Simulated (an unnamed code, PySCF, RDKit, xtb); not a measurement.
# Isomers of C3H9ClSi3, a sample narrowed down, part 2 of 2

Which of a sample of isomers of C3H9ClSi3 is the most stable in the gas at 298.15 K, and what are its properties? The sample is small against all isomers, and the most stable one of this formula need not be in it.

xtb, the unnamed code and PySCF; isolated molecules.

**12. The ranking**

Energies in kcal/mol from c798a; G adds the thermal terms to the CCSD(T)/def2-SVP + MP2/def2-TZVPP - MP2/def2-SVP energy. The columns left of the relaxed level are at the tight-binding geometries.

| label | SMILES | spin | GFN2-xTB | HF/STO-3G | r2SCAN-D4/def2-SVP | r2SCAN-D4/def2-SVP, relaxed | HF/def2-SVP | MP2/def2-SVP | CCSD(T)/def2-SVP + MP2/def2-TZVPP - MP2/def2-SVP | G | share at equilibrium | T1 |
| --- | --- | --- | --- | --- | --- | --- | --- | --- | --- | --- | --- | --- |
| c798a | C=C1C[Si@@H]([SiH3])[Si@@H]1Cl | singlet | 0.0 | 0.0 | 0.0 | 0.0 | 0.0 | 0.0 | 0.0 | 0.0 | 99.8 % | 0.012 |
| c374b | CC#C[Si@@H]([SiH3])[SiH2]Cl | singlet | 0.4 | 6.2 | 11.4 | 11.5 | 0.7 | 6.2 | 8.2 | 3.6 | 0.2 % | 0.012 |
| c514a | C#CC[Si@@H](Cl)[SiH2][SiH3] | singlet | 10.1 | 18.1 | 19.6 | 19.8 | 11.6 | 14.6 | 16.3 | 12.2 | < 0.1 % | 0.012 |

Lowest found: c798a, `C=C1C[Si@@H]([SiH3])[Si@@H]1Cl`, a singlet. Bond lengths: C1–C2 1.342 Å, C2–C3 1.523 Å, C3–Si5 1.941 Å, Si5–Si6 2.343 Å, C2–Si7 1.888 Å, Cl4–Si7 2.078 Å, Si5–Si7 2.349 Å, C1–H8 1.095 Å, C1–H9 1.098 Å, C3–H10 1.107 Å, C3–H11 1.103 Å, Si5–H12 1.496 Å, Si6–H13 1.495 Å, Si6–H14 1.496 Å, Si6–H15 1.495 Å, Si7–H16 1.494 Å. Some angles: C1–C2–C3 126.6°, C1–C2–Si7 129.7°, C3–C2–Si7 101.3°, C2–C3–Si5 97.0°, C3–Si5–Si6 117.7°, C3–Si5–Si7 75.6°, Si6–Si5–Si7 123.9°, C2–Si7–Cl4 115.8°, C2–Si7–Si5 75.1°, Cl4–Si7–Si5 126.0°.

```xyz
16

C    -2.0152   -2.2144    0.0039
C    -1.7511   -0.9157    0.2134
C    -1.7043    0.1832   -0.8408
Cl    0.2141   -1.3471    2.9058
Si   -0.0387    0.9942   -0.2619
Si    0.1691    3.3188   -0.4686
Si   -0.8625   -0.0839    1.6562
H    -1.9108   -2.9505    0.8083
H    -2.3273   -2.5900   -0.9794
H    -2.5194    0.9167   -0.6915
H    -1.7610   -0.1798   -1.8810
H     1.1213    0.2494   -0.8429
H     1.3812    3.7965    0.2640
H     0.2766    3.7381   -1.9005
H    -1.0413    3.9637    0.1272
H    -1.7441    0.7505    2.5275
```

**13. Density, orbitals and dipole (PBE0/def2-SVPD)**

input.yaml

```yaml
crystal:
  periodic: [false, false, false]
  atoms:
    - {symbol: C, position_ang: [-2.015200, -2.214408, 0.003911]}
    - {symbol: C, position_ang: [-1.751113, -0.915674, 0.213368]}
    - {symbol: C, position_ang: [-1.704259, 0.183155, -0.840756]}
    - {symbol: Cl, position_ang: [0.214076, -1.347110, 2.905808]}
    - {symbol: Si, position_ang: [-0.038682, 0.994244, -0.261862]}
    - {symbol: Si, position_ang: [0.169148, 3.318801, -0.468585]}
    - {symbol: Si, position_ang: [-0.862513, -0.083869, 1.656230]}
    - {symbol: H, position_ang: [-1.910843, -2.950533, 0.808264]}
    - {symbol: H, position_ang: [-2.327259, -2.589982, -0.979413]}
    - {symbol: H, position_ang: [-2.519355, 0.916710, -0.691480]}
    - {symbol: H, position_ang: [-1.761026, -0.179834, -1.881026]}
    - {symbol: H, position_ang: [1.121291, 0.249380, -0.842854]}
    - {symbol: H, position_ang: [1.381163, 3.796462, 0.263952]}
    - {symbol: H, position_ang: [0.276589, 3.738143, -1.900490]}
    - {symbol: H, position_ang: [-1.041302, 3.963740, 0.127171]}
    - {symbol: H, position_ang: [-1.744063, 0.750507, 2.527508]}
basis:
  gaussian:
    orbitals: def2-SVPD
hamiltonian:
  xc: pbe0
output: {forces: true, orbitals: {seedname: orbitals}}
```

Command:

```
$ dft run input.yaml --threads 4 --pin off --max-ram 7830MiB --events-out events.jsonl --progress --plain --runs-dir runs
```

Standard output (excerpt; [...] marks lines left out):

```text
Warning: RAYON_NUM_THREADS=4 ignored (pool sized by the plan → 4); use --threads N
Functional definition: PBE0
  name "PBE0"
[...]
2253 factors; integrals over basis functions are off by at most 1.0e-3 eV
[...]
mean field -39382.43784789 eV, -1447.2778965348 hartree, gradient 2.9e-5 eV, S^2 0.000000; 0 other end points of the search recorded, 0 dependent functions left out
[...]
Atom 11 at     1.121291     0.249380    -0.842854 Å, force     0.003284     0.011018    -0.005765 eV/Å
Atom 12 at     1.381163     3.796462     0.263952 Å, force    -0.005946    -0.005112    -0.006854 eV/Å
Atom 13 at     0.276589     3.738143    -1.900490 Å, force    -0.001576    -0.017282     0.008649 eV/Å
Atom 14 at    -1.041302     3.963740     0.127171 Å, force     0.005830    -0.000682    -0.005101 eV/Å
Atom 15 at    -1.744063     0.750507     2.527508 Å, force     0.008217    -0.043581     0.011293 eV/Å
Dipole moment:    -0.166532     0.173236    -0.335701 e Å
```

Wall time 9.9 s (4 threads of Arm Neoverse V1, shared host); peak memory 0.92 GiB.

**14. Electronic excitations (TD-PBE0/def2-SVPD)**

An in-house driver calls PySCF's response routines at TD-PBE0/def2-SVPD; it has no typed input.

Standard output:

```text
coarse grid: 15336 points
cycle   1  E = -1447.0671190605  dE =  3.758e-01  |g| = 3.698e-01  |ddm| = 5.656e+00
cycle   2  E = -1447.0457456952  dE =  2.137e-02  |g| = 4.538e-01  |ddm| = 1.602e+00
cycle   3  E = -1447.1072584850  dE = -6.151e-02  |g| = 4.273e-02  |ddm| = 9.153e-01
cycle   4  E = -1447.1076955673  dE = -4.371e-04  |g| = 2.458e-02  |ddm| = 1.368e-01
cycle   5  E = -1447.1078436402  dE = -1.481e-04  |g| = 9.724e-03  |ddm| = 5.172e-02
cycle   6  E = -1447.1078702333  dE = -2.659e-05  |g| = 1.877e-03  |ddm| = 1.988e-02
cycle   7  E = -1447.1078711782  dE = -9.449e-07  |g| = 4.393e-04  |ddm| = 4.254e-03
final grid: 129496 points
cycle   8  E = -1447.2780026103  dE = -2.149e-05  |g| = 5.323e-03  |ddm| = 1.000e-01
cycle   9  E = -1447.2779960055  dE =  6.605e-06  |g| = 7.144e-03  |ddm| = 2.171e-02
cycle  10  E = -1447.2780106342  dE = -1.463e-05  |g| = 9.601e-04  |ddm| = 1.197e-02
cycle  11  E = -1447.2780108743  dE = -2.401e-07  |g| = 2.321e-04  |ddm| = 1.765e-03
cycle  12  E = -1447.2780108891  dE = -1.484e-08  |g| = 6.809e-05  |ddm| = 6.142e-04
cycle  13  E = -1447.2780108907  dE = -1.560e-09  |g| = 1.008e-05  |ddm| = 1.721e-04
cycle  14  E = -1447.2780108907  dE = -3.138e-11  |g| = 2.756e-06  |ddm| = 3.945e-05
converged SCF energy = -1447.2780108907

Static polarisability (au): isotropic 141.940, principal 107.553 134.335 183.932

Singlet excitations
state   eV       nm        f      main configurations
  1   5.0935    243.4   0.12621   H->L 0.74, H-1->L 0.20
  2   5.5282    224.3   0.08786   H-1->L 0.70, H->L 0.17
  3   5.7200    216.8   0.03741   H->L+1 0.86
  4   5.8873    210.6   0.00346   H-2->L 0.78, H->L+2 0.12
  5   6.1320    202.2   0.07752   H->L+2 0.68
  6   6.2504    198.4   0.04420   H-1->L+1 0.59, H->L+3 0.15, H-3->L 0.15
  7   6.4599    191.9   0.02591   H->L+3 0.42, H-1->L+2 0.37, H-3->L 0.09
  8   6.5141    190.3   0.10857   H-3->L 0.44, H->L+4 0.17, H-1->L+1 0.09

Triplet excitations (Tamm-Dancoff, eV): 3.7392 4.5746 5.0921
```

The roots found:

| excited state | energy (eV) | strength |
| --- | --- | --- |
| 1 | 5.093 | 0.1262 |
| 2 | 5.528 | 0.0879 |
| 3 | 5.720 | 0.0374 |
| 4 | 5.887 | 0.0035 |
| 5 | 6.132 | 0.0775 |
| 6 | 6.250 | 0.0442 |
| 7 | 6.460 | 0.0259 |
| 8 | 6.514 | 0.1086 |

**15. NMR shieldings (GIAO PBE0/pcSseg-1)**

An in-house driver calls PySCF's response routines at GIAO PBE0/pcSseg-1; it has no typed input.

Standard output:

```text
coarse grid: 15336 points
cycle   1  E = -1447.6114845498  dE =  4.243e-01  |g| = 3.983e-01  |ddm| = 3.713e+00
cycle   2  E = -1447.5895576272  dE =  2.193e-02  |g| = 4.868e-01  |ddm| = 1.051e+00
cycle   3  E = -1447.6557926799  dE = -6.624e-02  |g| = 3.889e-02  |ddm| = 6.548e-01
cycle   4  E = -1447.6561292129  dE = -3.365e-04  |g| = 2.277e-02  |ddm| = 8.418e-02
cycle   5  E = -1447.6562456559  dE = -1.164e-04  |g| = 8.342e-03  |ddm| = 3.393e-02
cycle   6  E = -1447.6562622713  dE = -1.662e-05  |g| = 3.288e-03  |ddm| = 1.169e-02
cycle   7  E = -1447.6562649683  dE = -2.697e-06  |g| = 4.485e-04  |ddm| = 3.228e-03
final grid: 129496 points
cycle   8  E = -1447.6954125787  dE = -2.483e-05  |g| = 5.998e-03  |ddm| = 2.553e-02
cycle   9  E = -1447.6954065896  dE =  5.989e-06  |g| = 7.207e-03  |ddm| = 1.416e-02
cycle  10  E = -1447.6954206508  dE = -1.406e-05  |g| = 1.265e-03  |ddm| = 8.986e-03
cycle  11  E = -1447.6954209858  dE = -3.350e-07  |g| = 4.770e-04  |ddm| = 1.540e-03
cycle  12  E = -1447.6954210456  dE = -5.982e-08  |g| = 6.610e-05  |ddm| = 4.786e-04
cycle  13  E = -1447.6954210468  dE = -1.228e-09  |g| = 1.480e-05  |ddm| = 1.087e-04
cycle  14  E = -1447.6954210469  dE = -6.253e-11  |g| = 3.637e-06  |ddm| = 2.560e-05
converged SCF energy = -1447.6954210469

GIAO shielding tensors (ppm)
atom      isotropic    diamagn.    paramagn.     s11        s22        s33       span
  0 C       52.463     251.171    -198.707    -59.835     64.356    152.869    212.703
  1 C       23.721     269.749    -246.028    -79.165     17.767    132.561    211.726
  2 C      159.876     254.643     -94.767    144.914    148.723    185.992     41.078
  3 Cl     948.506    1149.169    -200.662    864.178    975.975   1005.366    141.188
  4 Si     408.430     881.520    -473.090    354.431    418.646    452.212     97.781
  5 Si     457.696     879.514    -421.818    451.626    454.169    467.292     15.667
  6 Si     344.789     879.491    -534.701    281.664    358.191    394.512    112.849
  7 H       25.443      29.294      -3.851     22.378     23.573     30.379      8.001
  8 H       25.253      29.541      -4.289     21.811     24.285     29.663      7.852
  9 H       29.301      31.241      -1.940     25.855     27.417     34.632      8.777
 10 H       28.922      32.427      -3.505     24.923     27.068     34.775      9.853
 11 H       27.135      30.461      -3.325     24.277     25.743     31.386      7.110
 12 H       27.688      28.025      -0.337     24.337     25.641     33.086      8.749
 13 H       27.524      28.015      -0.491     24.043     25.355     33.173      9.131
 14 H       27.690      28.395      -0.705     24.432     26.232     32.408      7.976
 15 H       25.442      28.324      -2.882     21.543     25.048     29.736      8.193
```

Isotropic shieldings (absolute, not shifts):

| atoms | shielding (ppm) |
| --- | --- |
| C1 | 52.5 |
| C2 | 23.7 |
| C3 | 159.9 |
| Cl4 | 948.5 |
| Si5 | 408.4 |
| Si6 | 457.7 |
| Si7 | 344.8 |
| H8 | 25.44 |
| H9 | 25.25 |
| H10 | 29.30 |
| H11 | 28.92 |
| H12 | 27.14 |
| H13 | 27.69 |
| H14 | 27.52 |
| H15 | 27.69 |
| H16 | 25.44 |

**16. The cation at the same geometry (PBE0/def2-SVPD)**

input.yaml

```yaml
crystal:
  periodic: [false, false, false]
  atoms:
    - symbol: C
      position_ang: [-2.015200, -2.214408, 0.003911]
    - symbol: C
      position_ang: [-1.751113, -0.915674, 0.213368]
    - symbol: C
      position_ang: [-1.704259, 0.183155, -0.840756]
    - symbol: Cl
      position_ang: [0.214076, -1.347110, 2.905808]
    - symbol: Si
      position_ang: [-0.038682, 0.994244, -0.261862]
    - symbol: Si
      position_ang: [0.169148, 3.318801, -0.468585]
    - symbol: Si
      position_ang: [-0.862513, -0.083869, 1.656230]
    - symbol: H
      position_ang: [-1.910843, -2.950533, 0.808264]
    - symbol: H
      position_ang: [-2.327259, -2.589982, -0.979413]
    - symbol: H
      position_ang: [-2.519355, 0.916710, -0.691480]
    - symbol: H
      position_ang: [-1.761026, -0.179834, -1.881026]
    - symbol: H
      position_ang: [1.121291, 0.249380, -0.842854]
    - symbol: H
      position_ang: [1.381163, 3.796462, 0.263952]
    - symbol: H
      position_ang: [0.276589, 3.738143, -1.900490]
    - symbol: H
      position_ang: [-1.041302, 3.963740, 0.127171]
    - symbol: H
      position_ang: [-1.744063, 0.750507, 2.527508]
basis:
  gaussian:
    orbitals: def2-SVPD
total_charge: 1
magnetization:
  spin_polarized: true
  initial_magnetization: 1
hamiltonian:
  xc: {name: PBE0}
```

Command:

```
$ dft run input.yaml --threads 4 --pin off --max-ram 7830MiB --events-out events.jsonl --progress --plain --runs-dir runs
```

Standard output (excerpt; [...] marks lines left out):

```text
Warning: RAYON_NUM_THREADS=4 ignored (pool sized by the plan → 4); use --threads N
Functional definition: PBE0
  name "PBE0"
[...]
2104 factors; their error is unknown
[...]
mean field -39373.56419707 eV, -1446.9517958819 hartree, gradient 3.1e-5 eV, S^2 0.766009; 4 other end points of the search recorded, 0 dependent functions left out
reference -39373.56424759 eV, -1446.9517977385 hartree; 43, 42 occupied and 188, 189 virtual orbitals, 2104 factors
Total energy: -39373.56424759 eV, -1446.9517977385 hartree
```

It took 23 s on 4 threads of Arm Neoverse V1, shared host; peak memory 1.3 GiB.

Difference from the parent: 8.87 eV.

**17. The anion at the same geometry (PBE0/def2-SVPD)**

input.yaml

```yaml
crystal:
  periodic: [false, false, false]
  atoms:
    - {symbol: C, position_ang: [-2.015200, -2.214408, 0.003911]}
    - {symbol: C, position_ang: [-1.751113, -0.915674, 0.213368]}
    - {symbol: C, position_ang: [-1.704259, 0.183155, -0.840756]}
    - {symbol: Cl, position_ang: [0.214076, -1.347110, 2.905808]}
    - {symbol: Si, position_ang: [-0.038682, 0.994244, -0.261862]}
    - {symbol: Si, position_ang: [0.169148, 3.318801, -0.468585]}
    - {symbol: Si, position_ang: [-0.862513, -0.083869, 1.656230]}
    - {symbol: H, position_ang: [-1.910843, -2.950533, 0.808264]}
    - {symbol: H, position_ang: [-2.327259, -2.589982, -0.979413]}
    - {symbol: H, position_ang: [-2.519355, 0.916710, -0.691480]}
    - {symbol: H, position_ang: [-1.761026, -0.179834, -1.881026]}
    - {symbol: H, position_ang: [1.121291, 0.249380, -0.842854]}
    - {symbol: H, position_ang: [1.381163, 3.796462, 0.263952]}
    - {symbol: H, position_ang: [0.276589, 3.738143, -1.900490]}
    - {symbol: H, position_ang: [-1.041302, 3.963740, 0.127171]}
    - {symbol: H, position_ang: [-1.744063, 0.750507, 2.527508]}
basis:
  gaussian: {orbitals: def2-SVPD}
magnetization: {spin_polarized: true, initial_magnetization: 1}
total_charge: -1
hamiltonian: {xc: {name: PBE0}}
scf: {lower_state_search: off}
```

Command:

```
$ dft run input.yaml --threads 4 --pin off --max-ram 7830MiB --events-out events.jsonl --progress --plain --runs-dir runs
```

Standard output (excerpt; [...] marks lines left out):

```text
Warning: RAYON_NUM_THREADS=4 ignored (pool sized by the plan → 4); use --threads N
Functional definition: PBE0
  name "PBE0"
[...]
2104 factors; their error is unknown
[...]
mean field -39382.21265141 eV, -1447.2696207167 hartree, gradient 3.7e-6 eV, S^2 0.757989; 0 other end points of the search recorded, 0 dependent functions left out
reference -39382.21271256 eV, -1447.2696229640 hartree; 44, 43 occupied and 187, 188 virtual orbitals, 2104 factors
Total energy: -39382.21271256 eV, -1447.2696229640 hartree
Checks for a lower state left out: stability, starts, cluster_reference, orbital_swaps, neighbouring_geometries, increment
```

It took 12 s on 4 threads of Arm Neoverse V1, shared host; peak memory 1.1 GiB.

Parent less the species with the added electron: -0.23 eV. The extra electron isn't bound at this geometry, so the number measures the basis, not the molecule.

**18. The triplet at the same geometry (PBE0/def2-SVPD)**

input.yaml

```yaml
crystal:
  periodic: [false, false, false]
  atoms:
    - symbol: C
      position_ang: [-2.015200, -2.214408, 0.003911]
    - symbol: C
      position_ang: [-1.751113, -0.915674, 0.213368]
    - symbol: C
      position_ang: [-1.704259, 0.183155, -0.840756]
    - symbol: Cl
      position_ang: [0.214076, -1.347110, 2.905808]
    - symbol: Si
      position_ang: [-0.038682, 0.994244, -0.261862]
    - symbol: Si
      position_ang: [0.169148, 3.318801, -0.468585]
    - symbol: Si
      position_ang: [-0.862513, -0.083869, 1.656230]
    - symbol: H
      position_ang: [-1.910843, -2.950533, 0.808264]
    - symbol: H
      position_ang: [-2.327259, -2.589982, -0.979413]
    - symbol: H
      position_ang: [-2.519355, 0.916710, -0.691480]
    - symbol: H
      position_ang: [-1.761026, -0.179834, -1.881026]
    - symbol: H
      position_ang: [1.121291, 0.249380, -0.842854]
    - symbol: H
      position_ang: [1.381163, 3.796462, 0.263952]
    - symbol: H
      position_ang: [0.276589, 3.738143, -1.900490]
    - symbol: H
      position_ang: [-1.041302, 3.963740, 0.127171]
    - symbol: H
      position_ang: [-1.744063, 0.750507, 2.527508]
basis:
  gaussian:
    orbitals: def2-SVPD
magnetization:
  spin_polarized: true
  initial_magnetization: 2
hamiltonian:
  xc: {name: PBE0}
```

Command:

```
$ dft run input.yaml --threads 4 --pin off --max-ram 7830MiB --events-out events.jsonl --progress --plain --runs-dir runs
```

Standard output (excerpt; [...] marks lines left out):

```text
Warning: RAYON_NUM_THREADS=4 ignored (pool sized by the plan → 4); use --threads N
Functional definition: PBE0
  name "PBE0"
[...]
2104 factors; their error is unknown
[...]
mean field -39378.71778065 eV, -1447.1411865854 hartree, gradient 3.8e-5 eV, S^2 2.009266; 2 other end points of the search recorded, 0 dependent functions left out
reference -39378.71783255 eV, -1447.1411884926 hartree; 44, 42 occupied and 187, 189 virtual orbitals, 2104 factors
Total energy: -39378.71783255 eV, -1447.1411884926 hartree
```

It took 18 s on 4 threads of Arm Neoverse V1, shared host; peak memory 1.3 GiB.

It lies 3.72 eV above the singlet.

**19. Results**

This closing draws on all 2 parts.

| quantity | value |
| --- | --- |
| lowest structure found | C=C1C[Si@@H]([SiH3])[Si@@H]1Cl, singlet |
| next finalist | CC#C[Si@@H]([SiH3])[SiH2]Cl, singlet, 3.6 kcal/mol higher in G |
| share at equilibrium, among the finalists | 99.8 % |
| funnel | 16 starts, 15 minima at GFN2-xTB, 9 screening runs, 3 relaxed, 3 ranked |
| dipole moment (PBE0/def2-SVPD) | 1.98 D |
| HOMO energy (PBE0/def2-SVPD) | -7.29 eV |
| LUMO energy (PBE0/def2-SVPD) | -1.19 eV |
| HOMO–LUMO gap (PBE0/def2-SVPD) | 6.10 eV |
| lowest excitation (TD-PBE0/def2-SVPD) | 5.09 eV (f = 0.126) |
| lowest triplet excitation, same level, Tamm-Dancoff | 3.74 eV |
| vertical ionisation energy | 8.87 eV |
| vertical electron affinity | -0.23 eV (unbound: the value depends on the basis) |
| vertical triplet less singlet | +3.72 eV |

The search ends on `C=C1C[Si@@H]([SiH3])[Si@@H]1Cl`. Among the finalists first place is clear (3.6 kcal/mol); structures outside the list aren't covered. GFN2-xTB, HF/STO-3G, r2SCAN-D4/def2-SVP, r2SCAN-D4/def2-SVP, relaxed, HF/def2-SVP and MP2/def2-SVP already put its bonding pattern lowest among the structures in one piece. 4 minima inside the window were never screened. The search is not exhaustive (a finite list of starts, one conformer a finalist), so a lower isomer can't be ruled out. Only 5 drawn patterns were tried, so whole families of isomers are missing, and the result ranks this sample alone. The lowest isomer need not be the one that is made and kept in a bottle, which depends on barriers.
